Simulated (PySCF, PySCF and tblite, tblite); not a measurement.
# C₆H₁₁N: a scan of pyramidal angle

How do energy and shieldings of C₆H₁₁N (`C1=CCCNCC1`) change along pyramidal angle?

Computed with tblite 0.8.0 (tight binding) and PySCF 2.14.0 (DFT, with response routines of our own); each step states its level. Atoms count from 0 throughout.

## Step 1: The starting structure

18 atoms, charge 0, multiplicity 1; geometry from: force field or distance geometry start.

Bonds of the start (Å): C0–C1 1.33, C0–C6 1.51, C0–H7 1.08, C1–C2 1.50, C1–H8 1.10, C2–C3 1.54, C2–H10 1.08, C2–H9 1.10, C3–H11 1.11, C3–H12 1.09, C3–N4 1.45, C5–C6 1.53, C5–H14 1.10, C5–H15 1.11, C6–H16 1.09, C6–H17 1.10, N4–C5 1.46, N4–H13 1.03.

## Step 2: GFN2-xTB relaxation, start minimum

The job: settings as JSON, then the geometry in Å.

```
{"job": {"xc": "GFN2-xTB", "basis": "xTB", "kind": "relax"}, "charge": 0, "multiplicity": 1}
C     -0.527700    -1.552600    -0.163000
C      0.793200    -1.422200    -0.215000
C      1.613600    -0.172300    -0.346400
C      1.132600     1.065600     0.429900
N     -0.150100     1.610800     0.013400
C     -1.283100     0.835000     0.513700
C     -1.565800    -0.458100    -0.251000
H     -0.937200    -2.554000    -0.093100
H      1.391000    -2.347100    -0.171500
H      1.687300     0.072600    -1.411800
H      2.621000    -0.397300    -0.012600
H      1.122900     0.843700     1.517000
H      1.878300     1.847500     0.308100
H     -0.179600     1.632500    -1.015300
H     -2.170200     1.481200     0.431000
H     -1.166600     0.636800     1.601600
H     -1.763500    -0.241800    -1.301300
H     -2.504900    -0.874000     0.154800
```

Launch:

```sh
$ OMP_NUM_THREADS=1 python ens_run.py task.json out
```

This one command runs the whole study; its stages follow in the order run.

Standard output:

```text
step      E/eV     max force
  0    -580.82350    0.924
  1    -580.85690    0.446
  2    -580.87331    0.324
  3    -580.88380    0.308
  4    -580.88801    0.162
  5    -580.89011    0.144
  6    -580.89195    0.113
  7    -580.89316    0.088
  8    -580.89385    0.075
  9    -580.89434    0.064
 10    -580.89495    0.066
 11    -580.89569    0.075
 12    -580.89649    0.084
 13    -580.89738    0.090
 14    -580.89846    0.106
 15    -580.89965    0.088
 16    -580.90068    0.078
 17    -580.90150    0.065
 18    -580.90238    0.084
 19    -580.90357    0.099
 20    -580.90500    0.093
 21    -580.90624    0.076
 22    -580.90719    0.078
 23    -580.90829    0.094
 24    -580.91025    0.143
 25    -580.91347    0.175
 26    -580.91735    0.176
 27    -580.92107    0.159
 28    -580.92568    0.183
 29    -580.92972    0.190
 30    -580.93298    0.230
 31    -580.93612    0.173
 32    -580.93865    0.121
 33    -580.94058    0.090
 34    -580.94130    0.064
 35    -580.94232    0.053
 36    -580.94267    0.037
 37    -580.94297    0.043
 38    -580.94328    0.041
 39    -580.94355    0.028
 40    -580.94372    0.029
 41    -580.94389    0.032
 42    -580.94406    0.026
 43    -580.94421    0.025
 44    -580.94432    0.022
 45    -580.94442    0.022
 46    -580.94450    0.022
 47    -580.94457    0.017
 48    -580.94461    0.012
 49    -580.94463    0.009
 50    -580.94464    0.007
 51    -580.94465    0.006
 52    -580.94465    0.005
 53    -580.94466    0.005
 54    -580.94466    0.004
 55    -580.94466    0.003
```

Gain 0.121 eV; displacement 0.26 Å root mean square.

## Step 3: Relaxed scan, pyramidal angle

The job: settings as JSON, then the geometry in Å.

```
{"job": {"xc": "GFN2-xTB", "basis": "xTB", "coordinate": [["t", [13, 3, 5, 4], 0.3333333333333333], ["t", [3, 5, 13, 4], 0.3333333333333333], ["t", [5, 13, 3, 4], 0.3333333333333333]], "kind": "drive"}, "charge": 0, "multiplicity": 1}
C     -0.522078    -1.566603    -0.040628
C      0.795403    -1.444433    -0.082045
C      1.517126    -0.184767    -0.464236
C      1.150918     1.013064     0.431891
N     -0.144188     1.612281     0.187918
C     -1.288108     0.785767     0.510781
C     -1.484733    -0.462652    -0.369172
H     -0.959136    -2.512516     0.248124
H      1.415879    -2.292546     0.172820
H      1.275934     0.074549    -1.501802
H      2.593972    -0.349178    -0.405712
H      1.181559     0.705532     1.480957
H      1.895759     1.802252     0.286760
H     -0.203297     1.910314    -0.782022
H     -2.173453     1.423559     0.421060
H     -1.192690     0.481642     1.556915
H     -1.360112    -0.168825    -1.417915
H     -2.507514    -0.821125    -0.245352
```

Standard output:

```text
point  coordinate     E/eV
  0    -32.100     -580.94462
  1    -23.800     -580.89518
  2    -12.600     -580.77236
  3     -0.400     -580.68730
  4     12.100     -580.71689
  5     23.700     -580.82034
  6     32.300     -580.87504
  7     39.500     -580.82823
```

The highest point is number 3, 5.9 kcal/mol above the first.

## Step 4: Relaxed scan, pyramidal angle

job is that of step 3.

Standard output:

```text
point  coordinate     E/eV
  0    -39.100     -580.88239
```

## Step 5: Shieldings, coordinate held at 39.5: PBE0/pcSseg-1

The job: settings as JSON, then the geometry in Å.

```
{"job": {"kind": "nmr", "xc": "PBE0", "basis": "pcSseg-1", "every": 1, "pop": false}, "charge": 0, "multiplicity": 1}
C     -0.513581    -1.606202     0.028281
C      0.803075    -1.482105    -0.017073
C      1.497051    -0.248523    -0.511189
C      1.125087     1.007120     0.286823
N     -0.154590     1.564429    -0.151349
C     -1.278876     0.782323     0.362951
C     -1.458190    -0.528554    -0.412472
H     -0.957184    -2.519448     0.400151
H      1.433932    -2.293966     0.317469
H      1.224055    -0.063308    -1.553636
H      2.576965    -0.390713    -0.459906
H      1.124439     0.769488     1.364042
H      1.886318     1.771704     0.105464
H     -0.222675     2.455140     0.339609
H     -2.179059     1.389691     0.228991
H     -1.169850     0.559894     1.437952
H     -1.294702    -0.304948    -1.470235
H     -2.486143    -0.871212    -0.289785
```

Standard output:

```text
coarse grid: 14400 points
cycle   1  E = -289.5035520856  dE =  8.632e-01  |g| = 4.106e-01  |ddm| = 3.724e+00
cycle   2  E = -289.4941690275  dE =  9.383e-03  |g| = 4.727e-01  |ddm| = 8.786e-01
cycle   3  E = -289.5490444199  dE = -5.488e-02  |g| = 5.373e-02  |ddm| = 5.022e-01
cycle   4  E = -289.5495367262  dE = -4.923e-04  |g| = 1.999e-02  |ddm| = 6.061e-02
cycle   5  E = -289.5496147844  dE = -7.806e-05  |g| = 7.490e-03  |ddm| = 2.367e-02
cycle   6  E = -289.5496266870  dE = -1.190e-05  |g| = 8.682e-04  |ddm| = 7.289e-03
cycle   7  E = -289.5496268422  dE = -1.552e-07  |g| = 3.397e-04  |ddm| = 1.038e-03
final grid: 137336 points
cycle   8  E = -289.5924046128  dE = -5.703e-05  |g| = 8.773e-03  |ddm| = 3.641e-02
cycle   9  E = -289.5923969983  dE =  7.614e-06  |g| = 1.052e-02  |ddm| = 1.763e-02
cycle  10  E = -289.5924245865  dE = -2.759e-05  |g| = 8.007e-04  |ddm| = 9.935e-03
cycle  11  E = -289.5924247114  dE = -1.248e-07  |g| = 2.571e-04  |ddm| = 1.014e-03
cycle  12  E = -289.5924247244  dE = -1.304e-08  |g| = 8.323e-05  |ddm| = 2.850e-04
cycle  13  E = -289.5924247258  dE = -1.388e-09  |g| = 2.470e-05  |ddm| = 8.783e-05
cycle  14  E = -289.5924247259  dE = -1.532e-10  |g| = 4.211e-06  |ddm| = 2.302e-05
converged SCF energy = -289.5924247259

GIAO shielding tensors (ppm)
atom      isotropic    diamagn.    paramagn.     s11        s22        s33       span
  0 C       44.261     254.207    -209.947    -75.685     54.250    154.216    229.901
  1 C       44.083     254.213    -210.130    -76.056     54.062    154.243    230.299
  2 C      151.833     246.951     -95.119    141.314    147.806    166.379     25.065
  3 C      131.199     246.041    -114.842    108.982    138.333    146.281     37.300
  4 N      192.496     315.787    -123.291    170.875    183.304    223.309     52.433
  5 C      131.285     246.005    -114.720    108.958    138.315    146.583     37.625
  6 C      151.852     246.931     -95.079    141.323    147.937    166.297     24.974
  7 H       25.349      30.605      -5.256     23.177     25.589     27.281      4.105
  8 H       25.340      30.609      -5.269     23.167     25.577     27.276      4.109
  9 H       29.144      29.763      -0.618     26.587     27.439     33.407      6.820
 10 H       29.549      29.752      -0.202     24.574     28.187     35.887     11.313
 11 H       29.389      30.622      -1.233     25.065     28.748     34.353      9.289
 12 H       28.650      29.673      -1.024     23.879     27.885     34.186     10.307
 13 H       30.304      31.136      -0.833     21.424     29.558     39.928     18.504
 14 H       28.650      29.648      -0.998     23.883     27.875     34.193     10.310
 15 H       29.382      30.606      -1.224     25.033     28.744     34.370      9.337
 16 H       29.142      29.755      -0.613     26.579     27.424     33.423      6.844
 17 H       29.551      29.737      -0.186     24.567     28.195     35.890     11.323
```

Wall time 27 s (1 thread of Intel Xeon Platinum 8488C, shared host); peak memory 0.85 GiB.

In short: HOMO -6.70 eV, LUMO 0.47 eV; dipole 1.14 D.

## Step 6: Shieldings, coordinate held at -0.4: PBE0/pcSseg-1

The job: settings as JSON, then the geometry in Å.

```
{"job": {"kind": "nmr", "xc": "PBE0", "basis": "pcSseg-1", "every": 1, "pop": false}, "charge": 0, "multiplicity": 1}
C     -0.519070    -1.582063    -0.036702
C      0.799005    -1.458532    -0.079610
C      1.550917    -0.218359    -0.469858
C      1.159355     1.008733     0.378895
N     -0.141103     1.510384     0.067627
C     -1.303999     0.778310     0.456901
C     -1.512439    -0.506276    -0.371164
H     -0.940957    -2.534453     0.257386
H      1.408377    -2.314390     0.180546
H      1.347386     0.015370    -1.519734
H      2.622378    -0.395105    -0.363248
H      1.201109     0.724822     1.442177
H      1.888637     1.804981     0.210358
H     -0.237030     2.369361    -0.431436
H     -2.177289     1.424288     0.337089
H     -1.226848     0.499572     1.519618
H     -1.424562    -0.245548    -1.430735
H     -2.522822    -0.879390    -0.196612
```

Standard output:

```text
coarse grid: 14400 points
cycle   1  E = -289.4981357820  dE =  9.052e-01  |g| = 4.209e-01  |ddm| = 3.743e+00
cycle   2  E = -289.4852568615  dE =  1.288e-02  |g| = 4.999e-01  |ddm| = 9.350e-01
cycle   3  E = -289.5458333730  dE = -6.058e-02  |g| = 4.689e-02  |ddm| = 5.512e-01
cycle   4  E = -289.5462012595  dE = -3.679e-04  |g| = 2.018e-02  |ddm| = 6.612e-02
cycle   5  E = -289.5462846812  dE = -8.342e-05  |g| = 6.992e-03  |ddm| = 2.564e-02
cycle   6  E = -289.5462949939  dE = -1.031e-05  |g| = 6.253e-04  |ddm| = 6.783e-03
cycle   7  E = -289.5462950694  dE = -7.553e-08  |g| = 2.808e-04  |ddm| = 8.394e-04
final grid: 137336 points
cycle   8  E = -289.5885511198  dE = -4.540e-05  |g| = 8.609e-03  |ddm| = 3.262e-02
cycle   9  E = -289.5885433533  dE =  7.766e-06  |g| = 1.043e-02  |ddm| = 1.863e-02
cycle  10  E = -289.5885703160  dE = -2.696e-05  |g| = 7.042e-04  |ddm| = 1.035e-02
cycle  11  E = -289.5885704113  dE = -9.524e-08  |g| = 2.458e-04  |ddm| = 9.289e-04
cycle  12  E = -289.5885704234  dE = -1.212e-08  |g| = 6.500e-05  |ddm| = 2.621e-04
cycle  13  E = -289.5885704242  dE = -7.973e-10  |g| = 2.594e-05  |ddm| = 8.138e-05
converged SCF energy = -289.5885704242

GIAO shielding tensors (ppm)
atom      isotropic    diamagn.    paramagn.     s11        s22        s33       span
  0 C       45.057     254.052    -208.995    -72.794     54.269    153.697    226.491
  1 C       44.981     254.058    -209.077    -72.969     54.192    153.721    226.690
  2 C      145.323     248.001    -102.678    133.921    138.172    163.876     29.955
  3 C      136.226     242.771    -106.545    117.914    139.790    150.974     33.059
  4 N      225.073     323.547     -98.474    181.733    240.443    253.043     71.310
  5 C      136.256     242.759    -106.504    117.897    139.803    151.067     33.170
  6 C      145.325     247.988    -102.663    134.022    138.117    163.837     29.815
  7 H       25.322      30.478      -5.156     23.000     25.551     27.416      4.417
  8 H       25.317      30.479      -5.161     22.996     25.544     27.412      4.416
  9 H       29.249      30.349      -1.100     26.809     27.750     33.189      6.380
 10 H       29.680      30.149      -0.469     24.981     28.136     35.922     10.942
 11 H       28.916      29.372      -0.456     23.764     28.973     34.011     10.247
 12 H       28.669      29.110      -0.440     23.317     28.234     34.457     11.140
 13 H       30.109      33.504      -3.395     21.724     28.477     40.127     18.403
 14 H       28.671      29.102      -0.431     23.324     28.231     34.457     11.133
 15 H       28.912      29.364      -0.451     23.749     28.970     34.018     10.270
 16 H       29.248      30.343      -1.095     26.798     27.749     33.196      6.398
 17 H       29.680      30.142      -0.462     24.976     28.142     35.922     10.946
```

It took 25 s on 1 thread of Intel Xeon Platinum 8488C, shared host; peak memory 0.83 GiB.

Key values: HOMO -5.60 eV, LUMO 0.54 eV; dipole 0.87 D.

## Step 7: Shieldings, coordinate held at -39.1: PBE0/pcSseg-1

The job: settings as JSON, then the geometry in Å.

```
{"job": {"kind": "nmr", "xc": "PBE0", "basis": "pcSseg-1", "every": 1, "pop": false}, "charge": 0, "multiplicity": 1}
C     -0.519028    -1.563794    -0.043504
C      0.797851    -1.440622    -0.084795
C      1.501698    -0.171326    -0.464916
C      1.141141     1.016906     0.441206
N     -0.148115     1.659020     0.197850
C     -1.278590     0.790643     0.516611
C     -1.468204    -0.449275    -0.372072
H     -0.961878    -2.507976     0.241212
H      1.425071    -2.284351     0.167071
H      1.250720     0.091128    -1.499913
H      2.580590    -0.326477    -0.418366
H      1.171923     0.703821     1.488698
H      1.897193     1.798011     0.304034
H     -0.189163     1.758384    -0.817742
H     -2.173185     1.417473     0.430893
H     -1.186193     0.483700     1.562287
H     -1.334974    -0.151164    -1.419225
H     -2.494656    -0.801290    -0.259129
```

Standard output:

```text
coarse grid: 14400 points
cycle   1  E = -289.5035130075  dE =  8.594e-01  |g| = 4.034e-01  |ddm| = 3.713e+00
cycle   2  E = -289.5024755604  dE =  1.037e-03  |g| = 4.278e-01  |ddm| = 8.480e-01
cycle   3  E = -289.5478238266  dE = -4.535e-02  |g| = 5.549e-02  |ddm| = 4.515e-01
cycle   4  E = -289.5483951004  dE = -5.713e-04  |g| = 1.522e-02  |ddm| = 6.127e-02
cycle   5  E = -289.5484325339  dE = -3.743e-05  |g| = 8.358e-03  |ddm| = 2.181e-02
cycle   6  E = -289.5484478427  dE = -1.531e-05  |g| = 7.378e-04  |ddm| = 8.003e-03
cycle   7  E = -289.5484479556  dE = -1.130e-07  |g| = 2.754e-04  |ddm| = 1.008e-03
final grid: 137336 points
cycle   8  E = -289.5910154710  dE = -6.117e-05  |g| = 8.670e-03  |ddm| = 3.680e-02
cycle   9  E = -289.5910099524  dE =  5.519e-06  |g| = 9.987e-03  |ddm| = 1.703e-02
cycle  10  E = -289.5910351144  dE = -2.516e-05  |g| = 6.451e-04  |ddm| = 9.253e-03
cycle  11  E = -289.5910352015  dE = -8.711e-08  |g| = 1.257e-04  |ddm| = 8.544e-04
cycle  12  E = -289.5910352036  dE = -2.104e-09  |g| = 8.858e-05  |ddm| = 2.092e-04
cycle  13  E = -289.5910352055  dE = -1.810e-09  |g| = 1.514e-05  |ddm| = 8.815e-05
cycle  14  E = -289.5910352055  dE = -5.355e-11  |g| = 4.022e-06  |ddm| = 1.571e-05
converged SCF energy = -289.5910352055

GIAO shielding tensors (ppm)
atom      isotropic    diamagn.    paramagn.     s11        s22        s33       span
  0 C       43.940     254.829    -210.889    -75.765     53.455    154.131    229.895
  1 C       43.923     254.836    -210.912    -75.799     53.447    154.121    229.919
  2 C      146.934     249.850    -102.917    134.610    141.201    164.991     30.381
  3 C      133.950     244.309    -110.360    122.410    131.906    147.533     25.123
  4 N      178.805     319.677    -140.872    149.051    170.541    216.824     67.772
  5 C      133.945     244.311    -110.366    122.399    131.890    147.547     25.148
  6 C      146.939     249.842    -102.903    134.629    141.207    164.982     30.353
  7 H       25.294      30.920      -5.626     23.096     25.471     27.314      4.218
  8 H       25.292      30.920      -5.628     23.094     25.470     27.312      4.217
  9 H       29.424      31.281      -1.857     27.217     28.078     32.977      5.760
 10 H       29.448      30.433      -0.985     24.908     27.901     35.534     10.626
 11 H       29.355      30.024      -0.669     25.648     28.610     33.806      8.157
 12 H       28.589      29.220      -0.631     22.912     28.233     34.622     11.711
 13 H       31.417      33.395      -1.978     25.767     31.909     36.574     10.806
 14 H       28.589      29.222      -0.633     22.911     28.233     34.622     11.712
 15 H       29.354      30.026      -0.671     25.646     28.611     33.806      8.161
 16 H       29.422      31.277      -1.855     27.214     28.076     32.977      5.763
 17 H       29.448      30.433      -0.985     24.907     27.901     35.534     10.627
```

Run time: 29 s. Hardware: 1 thread of Intel Xeon Platinum 8488C, shared host; peak memory 0.83 GiB.

In short: HOMO -6.26 eV, LUMO 0.32 eV; dipole 1.16 D.

## Step 8: Shieldings, coordinate held at 23.7: PBE0/pcSseg-1

The job: settings as JSON, then the geometry in Å.

```
{"job": {"kind": "nmr", "xc": "PBE0", "basis": "pcSseg-1", "every": 1, "pop": false}, "charge": 0, "multiplicity": 1}
C     -0.515339    -1.601068     0.017214
C      0.801641    -1.477184    -0.025667
C      1.499107    -0.242306    -0.512405
C      1.156585     1.000655     0.321441
N     -0.145381     1.521114    -0.010249
C     -1.303439     0.769032     0.401197
C     -1.460690    -0.520993    -0.416497
H     -0.959965    -2.515806     0.385061
H      1.431580    -2.290689     0.307611
H      1.207324    -0.037047    -1.545830
H      2.578567    -0.394703    -0.484188
H      1.243106     0.743980     1.394694
H      1.889256     1.781115     0.100937
H     -0.235202     2.517687     0.106544
H     -2.181212     1.398030     0.232753
H     -1.271364     0.507643     1.476322
H     -1.279796    -0.270934    -1.465392
H     -2.488570    -0.872033    -0.319601
```

Standard output:

```text
coarse grid: 14400 points
cycle   1  E = -289.5029552661  dE =  8.946e-01  |g| = 4.186e-01  |ddm| = 3.736e+00
cycle   2  E = -289.4901576154  dE =  1.280e-02  |g| = 4.961e-01  |ddm| = 9.187e-01
cycle   3  E = -289.5499513083  dE = -5.979e-02  |g| = 4.950e-02  |ddm| = 5.330e-01
cycle   4  E = -289.5503598532  dE = -4.085e-04  |g| = 2.025e-02  |ddm| = 6.110e-02
cycle   5  E = -289.5504434215  dE = -8.357e-05  |g| = 6.940e-03  |ddm| = 2.452e-02
cycle   6  E = -289.5504536195  dE = -1.020e-05  |g| = 7.464e-04  |ddm| = 6.781e-03
cycle   7  E = -289.5504537341  dE = -1.146e-07  |g| = 3.032e-04  |ddm| = 9.379e-04
final grid: 137336 points
cycle   8  E = -289.5927170032  dE = -5.408e-05  |g| = 8.763e-03  |ddm| = 3.683e-02
cycle   9  E = -289.5927088168  dE =  8.186e-06  |g| = 1.065e-02  |ddm| = 1.821e-02
cycle  10  E = -289.5927368471  dE = -2.803e-05  |g| = 7.859e-04  |ddm| = 1.020e-02
cycle  11  E = -289.5927369665  dE = -1.194e-07  |g| = 2.574e-04  |ddm| = 1.022e-03
cycle  12  E = -289.5927369797  dE = -1.324e-08  |g| = 7.233e-05  |ddm| = 2.795e-04
cycle  13  E = -289.5927369808  dE = -1.038e-09  |g| = 2.073e-05  |ddm| = 8.366e-05
cycle  14  E = -289.5927369809  dE = -1.052e-10  |g| = 4.137e-06  |ddm| = 2.001e-05
converged SCF energy = -289.5927369809

GIAO shielding tensors (ppm)
atom      isotropic    diamagn.    paramagn.     s11        s22        s33       span
  0 C       44.437     254.163    -209.726    -75.029     54.112    154.227    229.256
  1 C       44.416     254.167    -209.751    -75.065     54.078    154.236    229.302
  2 C      149.209     247.460     -98.251    137.943    143.661    166.023     28.080
  3 C      135.841     243.883    -108.041    117.405    140.537    149.583     32.178
  4 N      208.606     319.947    -111.341    178.065    213.852    233.901     55.835
  5 C      135.849     243.883    -108.034    117.416    140.550    149.580     32.164
  6 C      149.214     247.458     -98.244    137.949    143.678    166.016     28.067
  7 H       25.317      30.611      -5.294     23.109     25.605     27.236      4.127
  8 H       25.317      30.613      -5.296     23.111     25.603     27.236      4.125
  9 H       29.163      30.010      -0.846     26.583     27.623     33.283      6.700
 10 H       29.595      29.848      -0.253     24.729     28.115     35.942     11.213
 11 H       29.074      29.642      -0.567     24.196     28.569     34.458     10.262
 12 H       28.793      29.353      -0.560     23.846     28.029     34.505     10.659
 13 H       30.207      32.117      -1.911     21.065     28.965     40.590     19.525
 14 H       28.793      29.349      -0.555     23.847     28.028     34.505     10.658
 15 H       29.073      29.638      -0.565     24.195     28.567     34.458     10.264
 16 H       29.161      30.004      -0.843     26.582     27.618     33.285      6.703
 17 H       29.596      29.845      -0.249     24.729     28.116     35.942     11.213
```

Run time: 30 s. Hardware: 1 thread of Intel Xeon Platinum 8488C, shared host; peak memory 0.83 GiB.

Key values: HOMO -6.01 eV, LUMO 0.52 eV; dipole 0.97 D.

(Part 1 of 4 ends here.)
